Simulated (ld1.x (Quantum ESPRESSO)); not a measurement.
# An ultrasoft potential for nickel, from input to tests

Task: generate the file, and judge it by its errors in other configurations, its logarithmic derivatives, its ghosts and its cutoff.

Program: ld1.x (Quantum ESPRESSO) 7.5. Reference atom: PBEsol, scalar-relativistic, spherical and spin-unpolarised. All values are calculated.

### Step 1. Settings

Typed settings, in words:

| Quantity | Value |
| --- | --- |
| element | nickel (Ni, Z = 28) |
| type | ultrasoft |
| frozen core | [Ne] |
| valence charge | 18 |
| reference configuration | 3s2 3p6 3d8 4s2 4p0 |
| partial waves | 3s (bound): rcut 1.00, rcutus 1.30 bohr; 4s (bound): rcut 1.00, rcutus 1.30 bohr; 3p (bound): rcut 1.10, rcutus 1.40 bohr; 4p (bound, empty): rcut 1.10, rcutus 1.40 bohr; 3d (bound): rcut 1.25, rcutus 1.40 bohr; 3d channel at -0.2 Ry: rcut 1.25, rcutus 1.40 bohr; 4f channel at 0.05 Ry: rcut 0.95, rcutus 1.25 bohr; 4f channel at 1.95 Ry: rcut 0.95, rcutus 1.25 bohr |
| local potential | all-electron potential smoothed inside 1.40 bohr (lloc = -1) |
| core correction | not asked for |
| augmentation charge | built from norm-conserving waves at rcut, not smoothed further |

The outer shells as boxes (Hund's rule for the drawing; the calculation is spin-unpolarised):

```
[Ne] core
3s [↑↓]
3p [↑↓][↑↓][↑↓]
3d [↑↓][↑↓][↑↓][↑ ][↑ ]
4s [↑↓]
4p [  ][  ][  ]
```

### Step 2. Generating the potential

Ni.in

```
 &input
   title='Ni', zed=28., rel=1, dft='PBESOL', iswitch=3,
   config='[Ar] 3d8 4s2 4p0 4f-2',
   nld=4, rlderiv=1.55, eminld=-10.0, emaxld=5.0, deld=0.04
 /
 &inputp
   pseudotype=3, tm=.true., lloc=-1, rcloc=1.40,
   nlcc=.false.,
   file_pseudopw='Ni.UPF', file_wfcaegen='ae.wfc', file_wfcncgen='nc.wfc', file_beta='beta', file_chi='chi', file_wfcusgen='us.wfc'
 /
8
3S  1  0   2.00   0.00  1.00  1.30  0.0
4S  2  0   2.00   0.00  1.00  1.30  0.0
3P  2  1   6.00   0.00  1.10  1.40  0.0
4P  3  1   0.00   0.00  1.10  1.40  0.0
3D  3  2   8.00   0.00  1.25  1.40  0.0
3D  3  2   0.00  -0.20  1.25  1.40  0.0
4F  4  3  -2.00   0.05  0.95  1.25  0.0
4F  4  3  -2.00   1.95  0.95  1.25  0.0
 &test
   configts(1)='3s2 3p6 3d8 4s2 4p0'
 /
```

On the command line:

```
$ ld1.x < Ni.in > Ni.out
```

Output in Ni.out (without the banner and most projector matrices):

```text
     Program LD1 v.7.5
     --------------------------- All-electron run ----------------------------

     Ni
     scalar relativistic calculation

     atomic number is 28.00
     dft =PBESOL   lsd =0 sic =0 latt =0  beta=0.20 tr2=1.0E-14
     Exchange-correlation= PBESOL
                           (   1   4  10   8   0   0   0)
     mesh =1195 r(mesh) =  98.77016 a.u. xmin = -7.00 dx = 0.01250
     1 Ry =  13.60569312 eV, c = 137.03599908

     n l     nl                  e(Ry)          e(Ha)          e(eV)
     1 0     1S 1( 2.00)      -603.0081      -301.5041     -8204.3437
     2 0     2S 1( 2.00)       -72.0919       -36.0459      -980.8602
     2 1     2P 1( 6.00)       -62.0452       -31.0226      -844.1684
     3 0     3S 1( 2.00)        -8.1420        -4.0710      -110.7772
     3 1     3P 1( 6.00)        -5.2371        -2.6186       -71.2545
     3 2     3D 1( 8.00)        -0.6542        -0.3271        -8.9004
     4 0     4S 1( 2.00)        -0.4162        -0.2081        -5.6621
     4 1     4P 1( 0.00)        -0.0876        -0.0438        -1.1922

     final scf error:  5.1E-15 reached in  39 iterations

     Etot =   -3038.473244 Ry,   -1519.236622 Ha,  -41340.534517 eV

     Ekin =    3080.334450 Ry,    1540.167225 Ha,   41910.085242 eV
     Encl =   -7295.645835 Ry,   -3647.822917 Ha,  -99262.318363 eV
     Eh   =    1300.641018 Ry,     650.320509 Ha,   17696.122551 eV
     Exc  =    -123.802877 Ry,     -61.901438 Ha,   -1684.423945 eV

     normalization and overlap integrals

     s(1S/1S) =  1.000000  <r> =   0.0541  <r2> =    0.0039  r(max) =   0.0353
     s(2S/2S) =  1.000000  <r> =   0.2451  <r2> =    0.0709  r(max) =   0.2055
     s(2P/2P) =  1.000000  <r> =   0.2154  <r2> =    0.0570  r(max) =   0.1641
     s(3S/3S) =  1.000000  <r> =   0.7406  <r2> =    0.6339  r(max) =   0.6410
     s(3P/3P) =  1.000000  <r> =   0.7790  <r2> =    0.7171  r(max) =   0.6491
     s(3D/3D) =  1.000000  <r> =   1.0113  <r2> =    1.3894  r(max) =   0.6252
     s(4S/4S) =  1.000000  <r> =   2.7945  <r2> =    9.1358  r(max) =   2.2374
     s(4P/4P) =  1.000000  <r> =   4.3319  <r2> =   22.9842  r(max) =   3.1355

     ------------------------ End of All-electron run ------------------------

     --------------------- Generating US pseudopotential ---------------------

      Generating local potential from pseudized AE potential:
      Matching radius rcloc =   1.4000

      Local pseudo, rcloc= 1.409 Estimated cut-off energy=    12.54 Ry

      Wfc   3S  rcut= 0.993  Using Troullier-Martins method
      Wfc-us  3S rcutus= 1.307  Estimated cut-off energy=    32.14 Ry

      Wfc   4S  rcut= 0.993  Using Troullier-Martins method
      Wfc-us  4S rcutus= 1.307  Estimated cut-off energy=    66.11 Ry

      Wfc   3P  rcut= 1.097  Using Troullier-Martins method
      Wfc-us  3P rcutus= 1.409  Estimated cut-off energy=    43.03 Ry

      Wfc   4P  rcut= 1.097  Using Troullier-Martins method
      Wfc-us  4P rcutus= 1.409  Estimated cut-off energy=    81.37 Ry

      Wfc   3D  rcut= 1.243  Using Troullier-Martins method
      Wfc-us  3D rcutus= 1.409  Estimated cut-off energy=    58.56 Ry

      Wfc   3D  rcut= 1.243  Using Troullier-Martins method
      Wfc-us  3D rcutus= 1.409  Estimated cut-off energy=    62.89 Ry

      Wfc   4F  rcut= 0.944  Using Troullier-Martins method
      Wfc-us  4F rcutus= 1.243  Estimated cut-off energy=    89.87 Ry

      Wfc   4F  rcut= 0.944  Using Troullier-Martins method
      Wfc-us  4F rcutus= 1.243  Estimated cut-off energy=    91.28 Ry

     ------------------- End of pseudopotential generation -------------------

     [... the all-electron block is printed once more ...]


     Computing logarithmic derivative in   1.54738
     Computing logarithmic derivative in   1.54738
     Computing the partial wave expansion
     R is outside the sphere for l=    0 j= 0.00
     R is outside the sphere for l=    0 j= 0.00
     R is outside the sphere for l=    1 j= 0.00
     R is outside the sphere for l=    1 j= 0.00
     R is outside the sphere for l=    2 j= 0.00
     R is outside the sphere for l=    2 j= 0.00
     R is outside the sphere for l=    3 j= 0.00
     R is outside the sphere for l=    3 j= 0.00

     ---------------------- Testing the pseudopotential ----------------------

     Ni
     scalar relativistic calculation

     atomic number is 28.00   valence charge is 18.00
     dft =PBESOL   lsd =0 sic =0 latt =0  beta=0.20 tr2=1.0E-14
     mesh =1195 r(mesh) =  98.77016 xmin = -7.00 dx = 0.01250

     n l     nl             e AE (Ry)        e PS (Ry)    De AE-PS (Ry)
     1 0     3S   1( 2.00)       -8.14198       -8.22573        0.08376  !
     2 1     3P   1( 6.00)       -5.23711       -5.31980        0.08269  !
     3 2     3D   1( 8.00)       -0.65417       -0.73381        0.07964  !
     2 0     4S   1( 2.00)       -0.41616       -0.36978       -0.04638  !
     3 1     4P   1( 0.00)       -0.08762       -0.08183       -0.00579  !

     eps = 4.8E-15  iter = 32

     Etot =   -3038.473244 Ry,   -1519.236622 Ha,  -41340.534517 eV
     Etotps =  -336.386068 Ry,    -168.193034 Ha,   -4576.765616 eV

     Ekin =      72.108035 Ry,      36.054018 Ha,     981.079796 eV
     Encl =    -685.266923 Ry,    -342.633462 Ha,   -9323.531462 eV
     Ehrt =     291.463687 Ry,     145.731843 Ha,    3965.565479 eV
     Ecxc =     -32.377489 Ry,     -16.188745 Ha,    -440.518180 eV
     Epseu=      17.686622 Ry,       8.843311 Ha,     240.638750 eV

     ---------------------- End of pseudopotential test ----------------------
```

Wall time 2.8 s (1 thread of Neoverse-V2, shared host). This counts the later configuration tests of the new file too.

All-electron and pseudo partial waves u(r) = r·R(r), from the program's wave files:

| r (bohr) | 4p AE | 4p PS | 4s AE | 4s PS |
| --- | --- | --- | --- | --- |
| 0.070 | -0.0709 | 0.0157 | 0.0002 | 0.1682 |
| 0.140 | -0.0979 | 0.0603 | -0.1562 | 0.3233 |
| 0.210 | -0.0550 | 0.1270 | -0.1385 | 0.4532 |
| 0.280 | 0.0151 | 0.2053 | -0.0235 | 0.5491 |
| 0.350 | 0.0820 | 0.2835 | 0.1055 | 0.6053 |
| 0.420 | 0.1314 | 0.3499 | 0.2053 | 0.6204 |
| 0.490 | 0.1599 | 0.3950 | 0.2617 | 0.5965 |
| 0.560 | 0.1689 | 0.4129 | 0.2763 | 0.5394 |
| 0.630 | 0.1622 | 0.4017 | 0.2570 | 0.4567 |
| 0.700 | 0.1436 | 0.3638 | 0.2129 | 0.3576 |
| 0.770 | 0.1167 | 0.3048 | 0.1527 | 0.2508 |
| 0.840 | 0.0845 | 0.2326 | 0.0830 | 0.1439 |
| 0.910 | 0.0492 | 0.1554 | 0.0092 | 0.0426 |
| 0.980 | 0.0123 | 0.0805 | -0.0650 | -0.0498 |
| 1.050 | -0.0249 | 0.0133 | -0.1372 | -0.1320 |
| 1.120 | -0.0616 | -0.0440 | -0.2056 | -0.2046 |
| 1.190 | -0.0972 | -0.0911 | -0.2692 | -0.2692 |
| 1.260 | -0.1315 | -0.1302 | -0.3274 | -0.3274 |
| 1.330 | -0.1640 | -0.1639 | -0.3799 | -0.3799 |
| 1.400 | -0.1948 | -0.1948 | -0.4268 | -0.4268 |
| 1.470 | -0.2237 | -0.2237 | -0.4682 | -0.4682 |
| 1.540 | -0.2507 | -0.2507 | -0.5044 | -0.5044 |
| 1.610 | -0.2760 | -0.2760 | -0.5355 | -0.5355 |
| 1.680 | -0.2994 | -0.2994 | -0.5621 | -0.5621 |
| 1.750 | -0.3211 | -0.3211 | -0.5843 | -0.5843 |
| 1.820 | -0.3411 | -0.3411 | -0.6026 | -0.6026 |

### Step 3. Configuration tests

Ni.test.in

```
 &input
   title='Ni', zed=28., rel=1, dft='PBESOL', iswitch=2,
   config='[Ar] 3d8 4s2 4p0 4f-2'
 /
 &test
   file_pseudo='Ni.UPF', nconf=8,
   configts(1)='3s2 3p6 3d8 4s2 4p0',
   configts(2)='3s2 3p6 3d8 4s1 4p0',
   configts(3)='3s2 3p6 3d8 4s0 4p0',
   configts(4)='3s2 3p6 3d7 4s0 4p0',
   configts(5)='3s2 3p6 3d7 4s2 4p1',
   configts(6)='3s2 3p6 3d8 4s1.5 4p0',
   configts(7)='3s1 3p6 3d8 4s2 4p0',
   configts(8)='3s2 3p6 3d8 4s0 4p1'
 /
```

On the command line:

```
$ ld1.x < Ni.test.in > Ni.test.out
```

Ni.test.out, the pseudopotential blocks, each with the warnings that came before it:

```text
     ---------------------- Testing the pseudopotential ----------------------

     Ni
     scalar relativistic calculation

     atomic number is 28.00   valence charge is 18.00
     dft =PBESOL   lsd =0 sic =0 latt =0  beta=0.20 tr2=1.0E-14
     mesh =1195 r(mesh) =  98.77016 xmin = -7.00 dx = 0.01250

     n l     nl             e AE (Ry)        e PS (Ry)    De AE-PS (Ry)
     1 0     3S   1( 2.00)       -8.14198       -8.22573        0.08376  !
     2 1     3P   1( 6.00)       -5.23711       -5.31980        0.08269  !
     3 2     3D   1( 8.00)       -0.65417       -0.73381        0.07964  !
     2 0     4S   1( 2.00)       -0.41616       -0.36978       -0.04638  !
     3 1     4P   1( 0.00)       -0.08762       -0.08183       -0.00579  !

     eps = 5.4E-15  iter = 36

     Etot =   -3038.473244 Ry,   -1519.236622 Ha,  -41340.534517 eV
     Etotps =  -336.386068 Ry,    -168.193034 Ha,   -4576.765615 eV

     Ekin =      72.108035 Ry,      36.054018 Ha,     981.079797 eV
     Encl =    -685.266923 Ry,    -342.633461 Ha,   -9323.531461 eV
     Ehrt =     291.463687 Ry,     145.731843 Ha,    3965.565478 eV
     Ecxc =     -32.377489 Ry,     -16.188745 Ha,    -440.518180 eV
     Epseu=      17.686622 Ry,       8.843311 Ha,     240.638750 eV

     ---------------------- End of pseudopotential test ----------------------

     ---------------------- Testing the pseudopotential ----------------------

     Ni
     [...]
     n l     nl             e AE (Ry)        e PS (Ry)    De AE-PS (Ry)
     1 0     3S   1( 2.00)       -8.81180       -8.85162        0.03982  !
     2 1     3P   1( 6.00)       -5.90798       -5.94652        0.03855  !
     3 2     3D   1( 8.00)       -1.31961       -1.35640        0.03678  !
     2 0     4S   1( 1.00)       -0.96845       -0.87368       -0.09477  !
     3 1     4P   1( 0.00)       -0.55314       -0.49752       -0.05562  !

     eps = 4.5E-15  iter = 29

     Etot =   -3037.787020 Ry,   -1518.893510 Ha,  -41331.197968 eV
     Etotps =  -335.769841 Ry,    -167.884921 Ha,   -4568.381421 eV
     dEtot_ae =       0.686224 Ry
     dEtot_ps =       0.616227 Ry,   Delta E=       0.069997 Ry

     [...]
     ---------------------- End of pseudopotential test ----------------------

     Warning: convergence not achieved
     ---------------------- Testing the pseudopotential ----------------------

     Ni
     [...]
     n l     nl             e AE (Ry)        e PS (Ry)    De AE-PS (Ry)
     1 0     3S   1( 2.00)       -9.58546       -9.58542       -0.00004
     2 1     3P   1( 6.00)       -6.68239       -6.68156       -0.00082
     3 2     3D   1( 8.00)       -2.08291       -2.08113       -0.00178
     2 0     4S   1( 0.00)       -1.57641       -1.42646       -0.14994  !
     3 1     4P   1( 0.00)       -1.08772       -0.96483       -0.12289  !

     eps = 1.1E-13  iter =201

     Etot =   -3036.518386 Ry,   -1518.259193 Ha,  -41313.937317 eV
     Etotps =  -334.622816 Ry,    -167.311408 Ha,   -4552.775342 eV
     dEtot_ae =       1.954858 Ry
     dEtot_ps =       1.763253 Ry,   Delta E=       0.191606 Ry

     [...]
     ---------------------- End of pseudopotential test ----------------------

     Warning: convergence not achieved
     ---------------------- Testing the pseudopotential ----------------------

     Ni
     [...]
     n l     nl             e AE (Ry)        e PS (Ry)    De AE-PS (Ry)
     1 0     3S   1( 2.00)      -11.04312      -11.06531        0.02219  !
     2 1     3P   1( 6.00)       -8.12347       -8.14229        0.01882  !
     3 2     3D   1( 7.00)       -3.45662       -3.46616        0.00955  !
     2 0     4S   1( 0.00)       -2.43992       -2.27580       -0.16411  !
     3 1     4P   1( 0.00)       -1.84973       -1.64595       -0.20378  !

     eps = 1.2E-12  iter =201

     Etot =   -3033.766837 Ry,   -1516.883419 Ha,  -41276.500594 eV
     Etotps =  -331.868335 Ry,    -165.934168 Ha,   -4515.298729 eV
     dEtot_ae =       4.706407 Ry
     dEtot_ps =       4.517733 Ry,   Delta E=       0.188674 Ry

     [...]
     ---------------------- End of pseudopotential test ----------------------

     ---------------------- Testing the pseudopotential ----------------------

     Ni
     [...]
     n l     nl             e AE (Ry)        e PS (Ry)    De AE-PS (Ry)
     1 0     3S   1( 2.00)       -8.75066       -8.85273        0.10207  !
     2 1     3P   1( 6.00)       -5.83227       -5.93345        0.10118  !
     3 2     3D   1( 7.00)       -1.19199       -1.28978        0.09779  !
     2 0     4S   1( 2.00)       -0.59447       -0.55310       -0.04137  !
     3 1     4P   1( 1.00)       -0.19200       -0.17436       -0.01764  !

     eps = 8.9E-15  iter = 42

     Etot =   -3037.695744 Ry,   -1518.847872 Ha,  -41329.956093 eV
     Etotps =  -335.504272 Ry,    -167.752136 Ha,   -4564.768161 eV
     dEtot_ae =       0.777500 Ry
     dEtot_ps =       0.881797 Ry,   Delta E=      -0.104297 Ry

     [...]
     ---------------------- End of pseudopotential test ----------------------

     ---------------------- Testing the pseudopotential ----------------------

     Ni
     [...]
     n l     nl             e AE (Ry)        e PS (Ry)    De AE-PS (Ry)
     1 0     3S   1( 2.00)       -8.46208       -8.52363        0.06155  !
     2 1     3P   1( 6.00)       -5.55774       -5.61811        0.06037  !
     3 2     3D   1( 8.00)       -0.97270       -1.03067        0.05797  !
     2 0     4S   1( 1.50)       -0.68330       -0.61348       -0.06982  !
     3 1     4P   1( 0.00)       -0.30815       -0.27939       -0.02876  !

     eps = 8.0E-15  iter = 33

     Etot =   -3038.199279 Ry,   -1519.099640 Ha,  -41336.807037 eV
     Etotps =  -336.141067 Ry,    -168.070534 Ha,   -4573.432204 eV
     dEtot_ae =       0.273965 Ry
     dEtot_ps =       0.245001 Ry,   Delta E=       0.028964 Ry

     [...]
     ---------------------- End of pseudopotential test ----------------------

     ---------------------- Testing the pseudopotential ----------------------

     Ni
     [...]
     n l     nl             e AE (Ry)        e PS (Ry)    De AE-PS (Ry)
     1 0     3S   1( 1.00)       -9.41915       -9.43809        0.01894  !
     2 1     3P   1( 6.00)       -6.49896       -6.51530        0.01634  !
     3 2     3D   1( 8.00)       -1.83955       -1.85838        0.01883  !
     2 0     4S   1( 2.00)       -1.11168       -1.02258       -0.08911  !
     3 1     4P   1( 0.00)       -0.64636       -0.56876       -0.07760  !

     eps = 9.2E-15  iter = 31

     Etot =   -3029.718043 Ry,   -1514.859021 Ha,  -41221.413939 eV
     Etotps =  -327.567133 Ry,    -163.783566 Ha,   -4456.777886 eV
     dEtot_ae =       8.755201 Ry
     dEtot_ps =       8.818935 Ry,   Delta E=      -0.063734 Ry

     [...]
     ---------------------- End of pseudopotential test ----------------------

     Warning: convergence not achieved
     ---------------------- Testing the pseudopotential ----------------------

     Ni
     [...]
     n l     nl             e AE (Ry)        e PS (Ry)    De AE-PS (Ry)
     1 0     3S   1( 2.00)       -8.93360       -9.00122        0.06762  !
     2 1     3P   1( 6.00)       -6.02985       -6.09499        0.06515  !
     3 2     3D   1( 8.00)       -1.43640       -1.49681        0.06042  !
     2 0     4S   1( 0.00)       -1.04082       -0.94985       -0.09096  !
     3 1     4P   1( 1.00)       -0.61650       -0.56583       -0.05067  !

     eps = 1.1E-12  iter =201

     Etot =   -3037.367138 Ry,   -1518.683569 Ha,  -41325.485179 eV
     Etotps =  -335.389049 Ry,    -167.694525 Ha,   -4563.200483 eV
     dEtot_ae =       1.106106 Ry
     dEtot_ps =       0.997019 Ry,   Delta E=       0.109087 Ry

     [...]
     ---------------------- End of pseudopotential test ----------------------
```

Energies count from the reference configuration 3s2 3p6 3d8 4s2 4p0; the error is all-electron less pseudo. A star marks tests that logged a warning.

| valence configuration | charge | ΔE all-electron (eV) | error AE − PS (meV) |
| --- | --- | --- | --- |
| 3s2 3p6 3d8 4s1 4p0 | +1 | 9.337 | +952 |
| 3s2 3p6 3d8 4s0 4p0 * | +2 | 26.597 | +2607 |
| 3s2 3p6 3d7 4s0 4p0 * | +3 | 64.034 | +2567 |
| 3s2 3p6 3d7 4s2 4p1 | 0 | 10.578 | -1419 |
| 3s2 3p6 3d8 4s1.5 4p0 | +0.5 | 3.727 | +394 |
| 3s1 3p6 3d8 4s2 4p0 | +1 | 119.121 | -867 |
| 3s2 3p6 3d8 4s0 4p1 * | +1 | 15.049 | +1484 |

### Step 4. Scattering by logarithmic derivatives

Taken from the files of the generation run. The phase is arctan(r·u′/u) with u = r·R, unwrapped, with energies in Ry. A pole is an energy at which the radial function vanishes at the test radius. The pseudo phase is shifted by a multiple of π to meet the all-electron one at the reference energy. Levels narrower than the energy grid can be missing from the poles. Left out: s, where the overlap operator is not positive , so their phases aren't trusted. The last column is the largest difference on the grid between −1 and +1 Ry.

| channel | radius (bohr) | reference (Ry) | poles AE | poles PS | window around the reference with phases within 0.05 rad (Ry) | largest difference near zero (rad) |
| --- | --- | --- | --- | --- | --- | --- |
| p | 1.55 | -0.09 | -4.75 | -4.78, 1.78 | not even at the reference energy | 0.206 |
| d | 1.55 | -0.65 | 0.27 | 0.19 | not even at the reference energy | 0.203 |
| f | 1.55 | 0.05 | none | none | the whole range | 0.004 |

Phases (rad) along the scan:

```
E (Ry)    p AE    p PS   f AE   f PS
-10.00   1.334   1.351  1.394  1.394
 -9.52   1.324   1.343  1.391  1.391
 -9.04   1.312   1.332  1.388  1.387
 -8.56   1.297   1.320  1.384  1.383
 -8.08   1.278   1.303  1.381  1.380
 -7.60   1.252   1.280  1.377  1.376
 -7.12   1.214   1.245  1.372  1.371
 -6.64   1.145   1.178  1.368  1.367
 -6.16   0.980   1.003  1.363  1.362
 -5.68   0.175  -0.077  1.358  1.357
 -5.20  -1.306  -1.383  1.352  1.351
 -4.72  -1.581  -1.586  1.346  1.345
 -4.24  -1.677  -1.659  1.340  1.339
 -3.76  -1.730  -1.699  1.333  1.331
 -3.28  -1.767  -1.725  1.325  1.324
 -2.80  -1.798  -1.745  1.317  1.315
 -2.32  -1.826  -1.762  1.308  1.306
 -1.84  -1.853  -1.777  1.298  1.295
 -1.36  -1.882  -1.792  1.286  1.284
 -0.88  -1.914  -1.806  1.273  1.271
 -0.40  -1.951  -1.821  1.259  1.256
  0.08  -1.994  -1.838  1.242  1.239
  0.56  -2.047  -1.859  1.223  1.219
  1.04  -2.115  -1.893  1.200  1.196
  1.52  -2.204  -2.059  1.174  1.168
  2.00  -2.325  -4.920  1.141  1.134
  2.48  -2.497  -4.993  1.102  1.093
  2.96  -2.739  -5.025  1.051  1.040
  3.44  -3.062  -5.051  0.986  0.971
  3.92  -3.424  -5.076  0.899  0.878
  4.40  -3.744  -5.102  0.778  0.748
  4.88  -3.984  -5.131  0.605  0.561
```

### Step 5. Plane-wave convergence, by spherical Bessel functions

This step uses the generator's waves and projectors in a separate script. Basis: spherical Bessel functions vanishing at 20 bohr, q² up to the cutoff; potential fixed at the reference.

Even at 400 Ry an occupied level stays 631 mRy from its reference, so no cutoffs are read; the levels have long settled, so the basis size isn't the cause: the level found isn't the valence state, or the test fails for this file. The overlap operator is not positive in s (lowest eigenvalue -2.105), so the test is not defined there. The ghost test is not conclusive.

### Step 6. What came out

| quantity | value |
| --- | --- |
| cutoffs | not determined |
| bound ghosts | not determined |
| largest miss of a reference level | 1140 meV (3s) |
| largest test error (AE − PS) | +2607 meV, for 3s2 3p6 3d8 4s0 4p0 (one of 3 tests with a warning) |
| largest phase difference near zero energy, channels read | 0.206 rad |
| lowest eigenvalue of the overlap (Bessel basis) | -2.105 (s) |

**Reading.** The overlap operator is not positive definite in s, so a plane-wave run would break down once the basis is large enough. Already in the reference configuration the 3s level is off by 1140 meV. By total energies transferability is poor: the largest error is 2607 meV on 26.6 eV, for 3s2 3p6 3d8 4s0 4p0. Even at 400 Ry an occupied level stays 631 mRy from its reference, so no cutoffs are read; the levels have long settled, so the basis size isn't the cause: the level found isn't the valence state, or the test fails for this file. Ghosts could not be judged. Near zero energy the largest phase difference among the channels read is 0.21 rad, in the p channel. The pseudo curves have a pole with no partner nearby in the atom's: p at 1.78 Ry. At positive energy that is a spurious or a displaced resonance. These are tests on the free atom; a crystal test is still owed.
